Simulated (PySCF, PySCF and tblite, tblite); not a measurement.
# C₆H₁₀O₂: conformers and averaged spectra, part 2 of 4

PySCF and tblite. Atoms count from 0. The steps go on from the part before.

### 10 Shieldings, conformer 1: PBE0/pcSseg-1

The job: settings as JSON, then the geometry in Å.

```
{"job": {"xc": "PBE0", "basis": "pcSseg-1", "kind": "nmr", "pop": true}, "charge": 0, "multiplicity": 1}
C     -2.736370     0.306111     0.926807
C     -1.726520     0.141627     0.071323
C     -0.283071     0.060203     0.447379
C      0.540693     1.174676    -0.206232
O      1.909921     1.010071     0.057887
C      2.366005    -0.233930    -0.359058
O      1.722985    -1.285884     0.280660
C      0.340970    -1.276144     0.031797
H     -3.773238     0.357866     0.584234
H     -2.561177     0.395741     2.004034
H     -1.948817     0.056406    -1.001692
H     -0.172509     0.157329     1.540252
H      0.245719     2.161088     0.179370
H      0.358614     1.171269    -1.302905
H      2.233971    -0.330186    -1.462666
H      3.431747    -0.296053    -0.104171
H     -0.102248    -2.110078     0.594605
H      0.144568    -1.453795    -1.047826
```

Log:

```text
coarse grid: 14888 points
cycle   1  E = -384.4063445294  dE =  1.186e+00  |g| = 7.290e-01  |ddm| = 3.706e+00
cycle   2  E = -384.3332315711  dE =  7.311e-02  |g| = 9.855e-01  |ddm| = 1.300e+00
cycle   3  E = -384.5032119267  dE = -1.700e-01  |g| = 9.244e-02  |ddm| = 8.162e-01
cycle   4  E = -384.5046231524  dE = -1.411e-03  |g| = 4.114e-02  |ddm| = 1.047e-01
cycle   5  E = -384.5050142646  dE = -3.911e-04  |g| = 1.377e-02  |ddm| = 4.494e-02
cycle   6  E = -384.5050559764  dE = -4.171e-05  |g| = 4.588e-03  |ddm| = 1.289e-02
cycle   7  E = -384.5050613124  dE = -5.336e-06  |g| = 4.218e-04  |ddm| = 3.793e-03
final grid: 143384 points
cycle   8  E = -384.5760545343  dE = -3.813e-05  |g| = 1.426e-02  |ddm| = 3.666e-02
cycle   9  E = -384.5760178179  dE =  3.672e-05  |g| = 2.034e-02  |ddm| = 2.259e-02
cycle  10  E = -384.5760919788  dE = -7.416e-05  |g| = 1.482e-03  |ddm| = 1.423e-02
cycle  11  E = -384.5760924804  dE = -5.016e-07  |g| = 3.422e-04  |ddm| = 1.472e-03
cycle  12  E = -384.5760925028  dE = -2.248e-08  |g| = 1.687e-04  |ddm| = 3.521e-04
cycle  13  E = -384.5760925100  dE = -7.104e-09  |g| = 2.365e-05  |ddm| = 1.570e-04
cycle  14  E = -384.5760925101  dE = -1.214e-10  |g| = 5.774e-06  |ddm| = 2.867e-05
converged SCF energy = -384.5760925101

GIAO shielding tensors (ppm)
atom      isotropic    diamagn.    paramagn.     s11        s22        s33       span
  0 C       57.388     253.411    -196.023    -58.624     76.099    154.689    213.313
  1 C       40.630     256.474    -215.844    -82.770     51.611    153.048    235.818
  2 C      140.171     250.132    -109.961    126.783    126.877    166.853     40.070
  3 C      112.296     246.557    -134.260     87.549     99.348    149.991     62.441
  4 O      262.371     395.940    -133.569    183.424    280.085    323.603    140.179
  5 C       90.102     242.949    -152.848     69.064     91.159    110.081     41.017
  6 O      262.371     395.923    -133.552    183.448    280.074    323.593    140.145
  7 C      112.301     246.559    -134.259     87.569     99.327    150.006     62.437
  8 H       25.897      27.995      -2.098     22.850     24.821     30.020      7.170
  9 H       25.707      30.782      -5.075     22.049     24.964     30.109      8.059
 10 H       25.807      31.622      -5.815     23.828     24.307     29.287      5.459
 11 H       28.887      33.713      -4.826     26.386     27.730     32.545      6.159
 12 H       27.418      30.123      -2.704     23.390     27.420     31.445      8.054
 13 H       28.159      31.219      -3.061     24.010     28.383     32.082      8.072
 14 H       26.960      29.068      -2.108     22.226     26.672     31.983      9.757
 15 H       26.365      26.985      -0.620     22.233     25.250     31.611      9.379
 16 H       27.420      30.109      -2.689     23.392     27.421     31.446      8.054
 17 H       28.159      31.207      -3.048     24.011     28.384     32.083      8.072
```

It took 34 s on 1 thread of Arm Neoverse V2, shared host; peak memory 1.3 GiB.

This run: HOMO -7.31 eV, LUMO -0.04 eV; dipole 1.82 D.

Orbitals, density, ELF and potential are computed afterwards from the orbital file.

Frontier orbitals at PBE0/pcSseg-1, with the share of their density that lies nearest to each atom:

```tsv
orbital	energy (eV)	lies on
HOMO	-7.31	C0 20 %; O4, O6 about 18 % each; C1 13 %
LUMO	-0.04	C0, C1 about 30 % each; H8, H9, H10 about 8 % each
```

ELF in a plane through or near 7 of the atoms.

Ten even steps from '0' (0.00) to '9' (1.00):
```
0000000000000000000000000000
0000000000000000000000000000
0000000000000000000000000000
0000000000001773000000000000
0000000011006999200000000000
0000000156306999100100000000
0000000179755894005541000000
0000000048681251026653100000
0000155337674684458755530000
0000699813402724858218883000
0000699913402723858237983000
0000155338674784458755530000
0000000048681251026653100000
0000000168755894005541000000
0000000156306999100100000000
0000000011005999200000000000
0000000000001673000000000000
0000000000000000000000000000
0000000000000000000000000000
0000000000000000000000000000
```
The map spans 12.8 Å across and 9.5 Å up, centred on the molecule. Atoms in the plane (x, y in Å): C0 (2.9, 0.0), C2 (0.4, 0.0), C3 (-0.5, -1.2), C5 (-2.4, 0.0), C7 (-0.5, 1.2), H12 (0.0, -2.2), H16 (0.0, 2.2).

On the surface of density 0.002 e/bohr³ the electrostatic potential runs from -1.41 V near O4 to 0.88 V near H10.

### 11 Single-point energy, conformer 1: PBE0/def2-TZVP

Changed since step 10:

```diff
@@ -1,2 +1,2 @@
-{"job": {"xc": "PBE0", "basis": "pcSseg-1", "kind": "nmr", "pop": true}, "charge": 0, "multiplicity": 1}
+{"job": {"xc": "PBE0", "basis": "def2-TZVP", "kind": "sp"}, "charge": 0, "multiplicity": 1}
 C     -2.736370     0.306111     0.926807
```

Log:

```text
coarse grid: 14888 points
cycle   1  E = -384.6719022289  dE =  1.173e+00  |g| = 7.531e-01  |ddm| = 3.138e+00
cycle   2  E = -384.5778536467  dE =  9.405e-02  |g| = 1.060e+00  |ddm| = 1.665e+00
cycle   3  E = -384.7744976340  dE = -1.966e-01  |g| = 9.996e-02  |ddm| = 1.102e+00
cycle   4  E = -384.7760815540  dE = -1.584e-03  |g| = 4.682e-02  |ddm| = 1.047e-01
cycle   5  E = -384.7765885847  dE = -5.070e-04  |g| = 1.524e-02  |ddm| = 4.455e-02
cycle   6  E = -384.7766388721  dE = -5.029e-05  |g| = 4.972e-03  |ddm| = 1.239e-02
cycle   7  E = -384.7766450107  dE = -6.139e-06  |g| = 5.671e-04  |ddm| = 3.812e-03
final grid: 143384 points
cycle   8  E = -384.7644674528  dE = -9.912e-05  |g| = 1.387e-02  |ddm| = 1.326e-01
cycle   9  E = -384.7644330131  dE =  3.444e-05  |g| = 1.972e-02  |ddm| = 2.167e-02
cycle  10  E = -384.7645019218  dE = -6.891e-05  |g| = 1.636e-03  |ddm| = 1.269e-02
cycle  11  E = -384.7645024791  dE = -5.573e-07  |g| = 4.549e-04  |ddm| = 1.798e-03
cycle  12  E = -384.7645025188  dE = -3.965e-08  |g| = 2.148e-04  |ddm| = 4.897e-04
cycle  13  E = -384.7645025301  dE = -1.130e-08  |g| = 4.060e-05  |ddm| = 2.067e-04
cycle  14  E = -384.7645025304  dE = -3.753e-10  |g| = 8.075e-06  |ddm| = 5.258e-05
converged SCF energy = -384.7645025304
```

Wall time 30 s (1 thread of Arm Neoverse V2, shared host); peak memory 1.1 GiB.

This run: HOMO -7.30 eV, LUMO -0.08 eV; dipole 1.68 D.

### 12 Shieldings, conformer 2: PBE0/pcSseg-1

The job: settings as JSON, then the geometry in Å.

```
{"job": {"xc": "PBE0", "basis": "pcSseg-1", "kind": "nmr", "pop": false}, "charge": 0, "multiplicity": 1}
C      2.650722    -0.581631    -0.276695
C      1.746629     0.397503    -0.213985
C      0.382837     0.321860     0.394823
C      0.017073    -1.023112     1.011240
O     -1.299545    -0.994962     1.504077
C     -2.212101    -0.659549     0.512019
O     -1.979874     0.598511    -0.033044
C     -0.708025     0.675383    -0.622348
H      3.624839    -0.418320    -0.744404
H      2.468670    -1.578220     0.134932
H      2.002755     1.372901    -0.649137
H      0.313265     1.079021     1.198049
H      0.676352    -1.274455     1.854595
H      0.120434    -1.823004     0.247439
H     -2.184560    -1.427471    -0.297137
H     -3.208146    -0.639421     0.973872
H     -0.584387     1.699766    -1.004266
H     -0.637737    -0.020136    -1.486063
```

Log:

```text
coarse grid: 14888 points
cycle   1  E = -384.4063659043  dE =  1.194e+00  |g| = 7.273e-01  |ddm| = 3.730e+00
cycle   2  E = -384.3359175823  dE =  7.045e-02  |g| = 9.777e-01  |ddm| = 1.303e+00
cycle   3  E = -384.5029429517  dE = -1.670e-01  |g| = 8.954e-02  |ddm| = 8.143e-01
cycle   4  E = -384.5042920233  dE = -1.349e-03  |g| = 3.700e-02  |ddm| = 9.803e-02
cycle   5  E = -384.5046120698  dE = -3.200e-04  |g| = 1.171e-02  |ddm| = 4.160e-02
cycle   6  E = -384.5046401448  dE = -2.807e-05  |g| = 4.841e-03  |ddm| = 1.192e-02
cycle   7  E = -384.5046460813  dE = -5.937e-06  |g| = 4.084e-04  |ddm| = 3.879e-03
final grid: 143384 points
cycle   8  E = -384.5744084452  dE = -4.200e-05  |g| = 1.348e-02  |ddm| = 3.689e-02
cycle   9  E = -384.5743766459  dE =  3.180e-05  |g| = 1.906e-02  |ddm| = 2.159e-02
cycle  10  E = -384.5744427144  dE = -6.607e-05  |g| = 1.318e-03  |ddm| = 1.324e-02
cycle  11  E = -384.5744431007  dE = -3.864e-07  |g| = 2.742e-04  |ddm| = 1.317e-03
cycle  12  E = -384.5744431128  dE = -1.210e-08  |g| = 1.557e-04  |ddm| = 3.213e-04
cycle  13  E = -384.5744431189  dE = -6.092e-09  |g| = 3.018e-05  |ddm| = 1.502e-04
cycle  14  E = -384.5744431191  dE = -2.038e-10  |g| = 6.303e-06  |ddm| = 3.246e-05
converged SCF energy = -384.5744431191

GIAO shielding tensors (ppm)
atom      isotropic    diamagn.    paramagn.     s11        s22        s33       span
  0 C       63.006     254.596    -191.590    -51.752     72.070    168.701    220.453
  1 C       39.648     255.774    -216.126    -81.339     46.961    153.321    234.660
  2 C      145.716     251.317    -105.601    128.858    140.772    167.517     38.659
  3 C      114.554     246.788    -132.234     91.274    102.572    149.816     58.542
  4 O      266.997     395.715    -128.718    183.207    290.319    327.465    144.259
  5 C       89.480     243.187    -153.707     67.952     90.308    110.179     42.227
  6 O      256.553     396.298    -139.745    178.027    275.322    316.311    138.284
  7 C      111.649     247.720    -136.070     88.398     98.177    148.372     59.974
  8 H       25.953      27.780      -1.827     23.499     24.851     29.508      6.010
  9 H       26.268      31.529      -5.261     22.939     24.456     31.411      8.472
 10 H       25.455      30.932      -5.477     23.296     24.804     28.264      4.969
 11 H       28.903      32.128      -3.225     26.016     27.282     33.412      7.396
 12 H       27.106      30.346      -3.240     22.515     27.411     31.392      8.877
 13 H       27.999      31.985      -3.986     23.496     28.404     32.098      8.602
 14 H       26.977      29.280      -2.303     22.102     26.823     32.006      9.904
 15 H       26.312      26.999      -0.687     22.015     25.352     31.569      9.553
 16 H       27.267      30.688      -3.421     22.972     27.072     31.758      8.785
 17 H       28.362      31.581      -3.219     24.375     28.711     32.001      7.626
```

Run time: 25 s. Hardware: 1 thread of Arm Neoverse V2, shared host; peak memory 1.1 GiB.

In short: HOMO -7.50 eV, LUMO 0.06 eV; dipole 1.75 D.

### 13 Single-point energy, conformer 2: PBE0/def2-TZVP

Changed since step 12:

```diff
@@ -1,2 +1,2 @@
-{"job": {"xc": "PBE0", "basis": "pcSseg-1", "kind": "nmr", "pop": false}, "charge": 0, "multiplicity": 1}
+{"job": {"xc": "PBE0", "basis": "def2-TZVP", "kind": "sp"}, "charge": 0, "multiplicity": 1}
 C      2.650722    -0.581631    -0.276695
```

Log:

```text
coarse grid: 14888 points
cycle   1  E = -384.6719505571  dE =  1.181e+00  |g| = 7.520e-01  |ddm| = 3.147e+00
cycle   2  E = -384.5814562311  dE =  9.049e-02  |g| = 1.051e+00  |ddm| = 1.692e+00
cycle   3  E = -384.7743740686  dE = -1.929e-01  |g| = 9.743e-02  |ddm| = 1.136e+00
cycle   4  E = -384.7759053073  dE = -1.531e-03  |g| = 4.289e-02  |ddm| = 9.850e-02
cycle   5  E = -384.7763412074  dE = -4.359e-04  |g| = 1.205e-02  |ddm| = 4.101e-02
cycle   6  E = -384.7763697529  dE = -2.855e-05  |g| = 5.132e-03  |ddm| = 1.072e-02
cycle   7  E = -384.7763763167  dE = -6.564e-06  |g| = 5.338e-04  |ddm| = 3.706e-03
final grid: 143384 points
cycle   8  E = -384.7629165774  dE = -1.051e-04  |g| = 1.298e-02  |ddm| = 1.191e-01
cycle   9  E = -384.7628874716  dE =  2.911e-05  |g| = 1.825e-02  |ddm| = 2.023e-02
cycle  10  E = -384.7629477275  dE = -6.026e-05  |g| = 1.456e-03  |ddm| = 1.128e-02
cycle  11  E = -384.7629481550  dE = -4.275e-07  |g| = 3.839e-04  |ddm| = 1.844e-03
cycle  12  E = -384.7629481819  dE = -2.690e-08  |g| = 1.724e-04  |ddm| = 4.718e-04
cycle  13  E = -384.7629481889  dE = -7.004e-09  |g| = 4.981e-05  |ddm| = 1.718e-04
cycle  14  E = -384.7629481895  dE = -5.940e-10  |g| = 9.041e-06  |ddm| = 5.822e-05
converged SCF energy = -384.7629481895
```

It took 30 s on 1 thread of Arm Neoverse V2, shared host; peak memory 1.1 GiB.

Key values: HOMO -7.48 eV, LUMO 0.02 eV; dipole 1.60 D.

### 14 Shieldings, conformer 3: PBE0/pcSseg-1

The job: settings as JSON, then the geometry in Å.

```
{"job": {"xc": "PBE0", "basis": "pcSseg-1", "kind": "nmr", "pop": false}, "charge": 0, "multiplicity": 1}
C      2.758945     0.273390     0.301137
C      1.439567     0.368259     0.468759
C      0.417228    -0.313364    -0.389221
C     -0.527155     0.699639    -1.050081
O     -1.358564     1.305124    -0.090544
C     -2.094840     0.360046     0.613781
O     -1.293198    -0.538747     1.307119
C     -0.461209    -1.263612     0.434994
H      3.456930     0.794750     0.961825
H      3.193573    -0.329450    -0.504052
H      1.034975     0.978983     1.283674
H      0.926198    -0.892795    -1.178292
H     -1.143968     0.182168    -1.815355
H      0.033028     1.502842    -1.548771
H     -2.703330     0.898475     1.352541
H     -2.757862    -0.197219    -0.089842
H     -1.077354    -1.883446    -0.250821
H      0.148277    -1.938722     1.051672
```

Log:

```text
coarse grid: 14888 points
cycle   1  E = -384.4024834971  dE =  1.179e+00  |g| = 7.382e-01  |ddm| = 3.699e+00
cycle   2  E = -384.3215277234  dE =  8.096e-02  |g| = 1.011e+00  |ddm| = 1.343e+00
cycle   3  E = -384.5032793545  dE = -1.818e-01  |g| = 8.325e-02  |ddm| = 8.542e-01
cycle   4  E = -384.5044478364  dE = -1.168e-03  |g| = 3.031e-02  |ddm| = 8.508e-02
cycle   5  E = -384.5046714668  dE = -2.236e-04  |g| = 6.706e-03  |ddm| = 3.332e-02
cycle   6  E = -384.5046813402  dE = -9.873e-06  |g| = 1.603e-03  |ddm| = 6.444e-03
final grid: 143384 points
cycle   7  E = -384.5757531117  dE = -4.416e-05  |g| = 1.313e-02  |ddm| = 4.042e-02
cycle   8  E = -384.5757248582  dE =  2.825e-05  |g| = 1.838e-02  |ddm| = 2.010e-02
cycle   9  E = -384.5757852547  dE = -6.040e-05  |g| = 1.193e-03  |ddm| = 1.211e-02
cycle  10  E = -384.5757855857  dE = -3.310e-07  |g| = 1.883e-04  |ddm| = 1.327e-03
cycle  11  E = -384.5757855923  dE = -6.623e-09  |g| = 7.907e-05  |ddm| = 2.583e-04
cycle  12  E = -384.5757855934  dE = -1.104e-09  |g| = 4.059e-05  |ddm| = 9.090e-05
cycle  13  E = -384.5757855938  dE = -4.161e-10  |g| = 4.093e-06  |ddm| = 3.247e-05
converged SCF energy = -384.5757855938

GIAO shielding tensors (ppm)
atom      isotropic    diamagn.    paramagn.     s11        s22        s33       span
  0 C       63.333     253.733    -190.401    -47.373     83.727    153.643    201.016
  1 C       34.173     255.577    -221.403    -96.331     34.787    164.063    260.394
  2 C      139.383     249.266    -109.883    123.605    132.980    161.565     37.960
  3 C      111.499     245.618    -134.120     90.585    102.681    141.230     50.644
  4 O      267.568     396.844    -129.276    183.836    291.204    327.666    143.830
  5 C       88.709     241.326    -152.617     67.217     88.745    110.165     42.949
  6 O      267.484     396.797    -129.313    183.708    290.995    327.749    144.041
  7 C      111.306     245.710    -134.404     90.420    102.609    140.891     50.471
  8 H       25.876      28.517      -2.641     23.106     24.671     29.852      6.746
  9 H       26.003      30.813      -4.810     22.491     25.324     30.195      7.704
 10 H       24.205      31.497      -7.292     20.793     22.567     29.254      8.461
 11 H       29.964      33.936      -3.972     26.176     29.233     34.484      8.309
 12 H       27.609      30.779      -3.170     23.411     27.248     32.168      8.756
 13 H       27.455      29.948      -2.494     23.763     26.834     31.767      8.004
 14 H       26.263      27.204      -0.941     22.164     25.245     31.379      9.215
 15 H       26.786      28.447      -1.661     21.905     26.805     31.649      9.744
 16 H       27.610      30.751      -3.140     23.430     27.240     32.161      8.731
 17 H       27.454      29.913      -2.459     23.773     26.834     31.756      7.983
```

Wall time 24 s (1 thread of Arm Neoverse V2, shared host); peak memory 1.1 GiB.

This run: HOMO -7.22 eV, LUMO 0.28 eV; dipole 1.92 D.

### 15 Single-point energy, conformer 3: PBE0/def2-TZVP

Changed since step 14:

```diff
@@ -1,2 +1,2 @@
-{"job": {"xc": "PBE0", "basis": "pcSseg-1", "kind": "nmr", "pop": false}, "charge": 0, "multiplicity": 1}
+{"job": {"xc": "PBE0", "basis": "def2-TZVP", "kind": "sp"}, "charge": 0, "multiplicity": 1}
 C      2.758945     0.273390     0.301137
```

Log:

```text
coarse grid: 14888 points
cycle   1  E = -384.6660143165  dE =  1.167e+00  |g| = 7.640e-01  |ddm| = 3.175e+00
cycle   2  E = -384.5615443832  dE =  1.045e-01  |g| = 1.090e+00  |ddm| = 1.659e+00
cycle   3  E = -384.7729617847  dE = -2.114e-01  |g| = 9.178e-02  |ddm| = 1.142e+00
cycle   4  E = -384.7743248019  dE = -1.363e-03  |g| = 3.759e-02  |ddm| = 1.059e-01
cycle   5  E = -384.7746579587  dE = -3.332e-04  |g| = 9.190e-03  |ddm| = 3.707e-02
cycle   6  E = -384.7746748930  dE = -1.693e-05  |g| = 3.776e-03  |ddm| = 8.284e-03
cycle   7  E = -384.7746783338  dE = -3.441e-06  |g| = 7.712e-04  |ddm| = 3.418e-03
final grid: 143384 points
cycle   8  E = -384.7626121205  dE = -9.689e-05  |g| = 1.336e-02  |ddm| = 1.628e-01
cycle   9  E = -384.7625803201  dE =  3.180e-05  |g| = 1.882e-02  |ddm| = 2.289e-02
cycle  10  E = -384.7626453123  dE = -6.499e-05  |g| = 1.660e-03  |ddm| = 1.162e-02
cycle  11  E = -384.7626459132  dE = -6.009e-07  |g| = 4.232e-04  |ddm| = 1.565e-03
cycle  12  E = -384.7626459471  dE = -3.387e-08  |g| = 2.046e-04  |ddm| = 4.852e-04
cycle  13  E = -384.7626459569  dE = -9.807e-09  |g| = 4.546e-05  |ddm| = 2.445e-04
cycle  14  E = -384.7626459574  dE = -4.608e-10  |g| = 5.851e-06  |ddm| = 5.706e-05
converged SCF energy = -384.7626459574
```

It took 30 s on 1 thread of Arm Neoverse V2, shared host; peak memory 1.1 GiB.

This run: HOMO -7.20 eV, LUMO 0.21 eV; dipole 1.79 D.

### 16 Shieldings, conformer 4: PBE0/pcSseg-1

The job: settings as JSON, then the geometry in Å.

```
{"job": {"xc": "PBE0", "basis": "pcSseg-1", "kind": "nmr", "pop": false}, "charge": 0, "multiplicity": 1}
C     -2.037190     0.077195     1.120355
C     -1.653576    -0.496030    -0.020159
C     -0.442246    -0.142599    -0.837581
C      0.674632    -1.180472    -0.647640
O      1.271318    -1.040180     0.615159
C      1.784398     0.237738     0.795362
O      0.812626     1.229172     0.723568
C      0.160835     1.226264    -0.524743
H     -2.932847    -0.263567     1.645663
H     -1.459979     0.884774     1.577398
H     -2.245242    -1.331219    -0.416157
H     -0.729123    -0.154174    -1.904078
H      1.436430    -1.050510    -1.445204
H      0.287203    -2.207271    -0.712802
H      2.223069     0.279726     1.800857
H      2.572389     0.435149     0.029760
H      0.881815     1.496816    -1.324176
H     -0.613272     2.005505    -0.487240
```

Log:

```text
coarse grid: 14888 points
cycle   1  E = -384.3979447122  dE =  1.192e+00  |g| = 7.435e-01  |ddm| = 3.711e+00
cycle   2  E = -384.3082368464  dE =  8.971e-02  |g| = 1.034e+00  |ddm| = 1.442e+00
cycle   3  E = -384.5007832662  dE = -1.925e-01  |g| = 8.485e-02  |ddm| = 9.372e-01
cycle   4  E = -384.5019399571  dE = -1.157e-03  |g| = 3.720e-02  |ddm| = 9.348e-02
cycle   5  E = -384.5022533733  dE = -3.134e-04  |g| = 1.301e-02  |ddm| = 4.222e-02
cycle   6  E = -384.5022885040  dE = -3.513e-05  |g| = 4.902e-03  |ddm| = 1.250e-02
cycle   7  E = -384.5022944972  dE = -5.993e-06  |g| = 3.951e-04  |ddm| = 3.927e-03
final grid: 143384 points
cycle   8  E = -384.5734638033  dE = -5.243e-05  |g| = 1.343e-02  |ddm| = 3.925e-02
cycle   9  E = -384.5734339943  dE =  2.981e-05  |g| = 1.875e-02  |ddm| = 2.046e-02
cycle  10  E = -384.5734980964  dE = -6.410e-05  |g| = 1.365e-03  |ddm| = 1.238e-02
cycle  11  E = -384.5734985210  dE = -4.246e-07  |g| = 3.093e-04  |ddm| = 1.517e-03
cycle  12  E = -384.5734985383  dE = -1.723e-08  |g| = 1.553e-04  |ddm| = 3.515e-04
cycle  13  E = -384.5734985441  dE = -5.818e-09  |g| = 3.730e-05  |ddm| = 1.492e-04
cycle  14  E = -384.5734985444  dE = -3.124e-10  |g| = 5.175e-06  |ddm| = 3.700e-05
converged SCF energy = -384.5734985444

GIAO shielding tensors (ppm)
atom      isotropic    diamagn.    paramagn.     s11        s22        s33       span
  0 C       57.034     255.408    -198.374    -60.589     66.628    165.063    225.652
  1 C       38.049     255.301    -217.252    -81.907     45.202    150.854    232.761
  2 C      145.276     250.348    -105.072    132.405    141.449    161.975     29.570
  3 C      114.312     245.505    -131.193     91.957    105.086    145.893     53.936
  4 O      270.376     396.968    -126.591    188.510    291.763    330.856    142.346
  5 C       89.372     241.257    -151.884     67.623     89.831    110.664     43.041
  6 O      264.469     397.605    -133.136    178.781    285.048    329.579    150.798
  7 C      114.548     245.188    -130.641     92.262    104.648    146.732     54.470
  8 H       25.585      28.247      -2.662     22.998     24.903     28.854      5.856
  9 H       25.098      32.006      -6.909     22.018     23.520     29.755      7.737
 10 H       25.140      30.603      -5.463     23.430     24.724     27.266      3.837
 11 H       29.900      32.363      -2.462     25.427     28.383     35.892     10.465
 12 H       27.702      30.509      -2.807     23.755     26.877     32.474      8.719
 13 H       27.522      29.966      -2.444     23.779     26.370     32.416      8.637
 14 H       26.301      27.702      -1.402     22.086     25.265     31.551      9.465
 15 H       26.779      28.650      -1.871     21.641     26.903     31.792     10.151
 16 H       27.597      30.326      -2.729     23.181     27.109     32.500      9.320
 17 H       27.069      30.392      -3.322     24.266     25.580     31.363      7.097
```

Wall time 26 s (1 thread of Arm Neoverse V2, shared host); peak memory 1.3 GiB.

Key values: HOMO -7.22 eV, LUMO 0.35 eV; dipole 1.98 D.

[end of part 2 of 4]
